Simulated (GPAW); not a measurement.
The system is HfIn4SiO6.

```
CELL_PARAMETERS angstrom
2.71585 -4.70357 0.00833
2.71585 4.70357 0.00833
-1.87915 0.00000 7.40127
ATOMIC_POSITIONS crystal
Hf 0.78835 0.21165 0.00000
In 0.62175 0.37825 0.50000
In 0.45502 0.54498 0.00000
In 0.28407 0.71593 0.50000
In 0.95814 0.04186 0.50000
Si 0.12168 0.87832 0.00000
O 0.06219 0.11415 0.86666
O 0.88585 0.93781 0.13334
O 0.79490 0.53784 0.86663
O 0.46216 0.20510 0.13337
O 0.15352 0.62879 0.13333
O 0.37121 0.84648 0.86667
```

The cell was built by a generator and needn't be a form met in nature.

| Quantity | Value |
| --- | --- |
| Program | GPAW 26.7.0 |
| Task | relaxation of cell and atoms |
| Functional | PBE |
| Dispersion | D3(BJ) |
| Potentials or basis | GPAW PAW data sets (gpaw-data 1.2.1) |
| Cutoff | 800 eV |
| Basis | pw |
| k mesh | 3 × 3 × 2 |
| Occupations | fermi-dirac, width 0.05 eV |
| Spin | no spin polarisation |

At the start: pressure -2.1 GPa; volume 15.77 Å³/atom.

**Question.** How do energy, volume and symmetry change on relaxing?

**Answer.** Over 20 steps the energy falls by 4.0 meV/atom and the volume is 15.40 Å³/atom (-2.3 %); space group C2 (No. 5, to 0.05 Å).

The path:
```csv
step,energy change (eV),largest force (eV/Å),pressure (GPa),volume (Å³)
1,0.0000,0.2552,-2.11,189.24
2,-0.0058,0.2568,-2.03,189.10
3,-0.0316,0.2187,-1.05,187.62
4,-0.0347,0.1436,-1.14,187.71
5,-0.0394,0.0730,-1.04,187.49
6,-0.0427,0.0713,-0.74,186.93
7,-0.0437,0.0742,-0.53,186.55
8,-0.0445,0.0999,-0.36,186.21
9,-0.0453,0.1016,-0.22,185.86
10,-0.0460,0.0764,-0.15,185.62
11,-0.0465,0.0517,-0.13,185.49
12,-0.0469,0.0491,-0.10,185.37
13,-0.0474,0.0376,-0.04,185.20
14,-0.0476,0.0451,0.05,185.03
15,-0.0477,0.0361,0.12,184.93
16,-0.0479,0.0224,0.16,184.86
17,-0.0480,0.0263,0.18,184.81
18,-0.0482,0.0281,0.18,184.77
19,-0.0484,0.0272,0.12,184.79
20,-0.0485,0.0173,0.04,184.84
```

Final structure:
```
CELL_PARAMETERS angstrom
2.69889 -4.67699 0.00902
2.69889 4.67699 0.00902
-1.86527 0.00000 7.31570
ATOMIC_POSITIONS crystal
Hf 0.78837 0.21163 0.00000
In 0.62758 0.37242 0.50000
In 0.45490 0.54510 0.00000
In 0.27758 0.72242 0.50000
In 0.95968 0.04032 0.50000
Si 0.12161 0.87839 0.00000
O 0.06342 0.11585 0.86509
O 0.88415 0.93658 0.13491
O 0.79228 0.53711 0.86506
O 0.46289 0.20772 0.13494
O 0.15550 0.62914 0.13485
O 0.37086 0.84450 0.86515
```

Caveat: the k mesh is coarse (spacing up to 0.46 Å⁻¹), so the values aren't converged; the real-space grid changes only in steps as the cell moves; pairwise dispersion overbinds metals, which lowers pressure and volume.

Run time: the PBE+D3(BJ) cell relaxation behind this (12 atoms in its input) took 59 min of wall time on one thread of Arm Neoverse V1. The host was shared, so the time is rough.
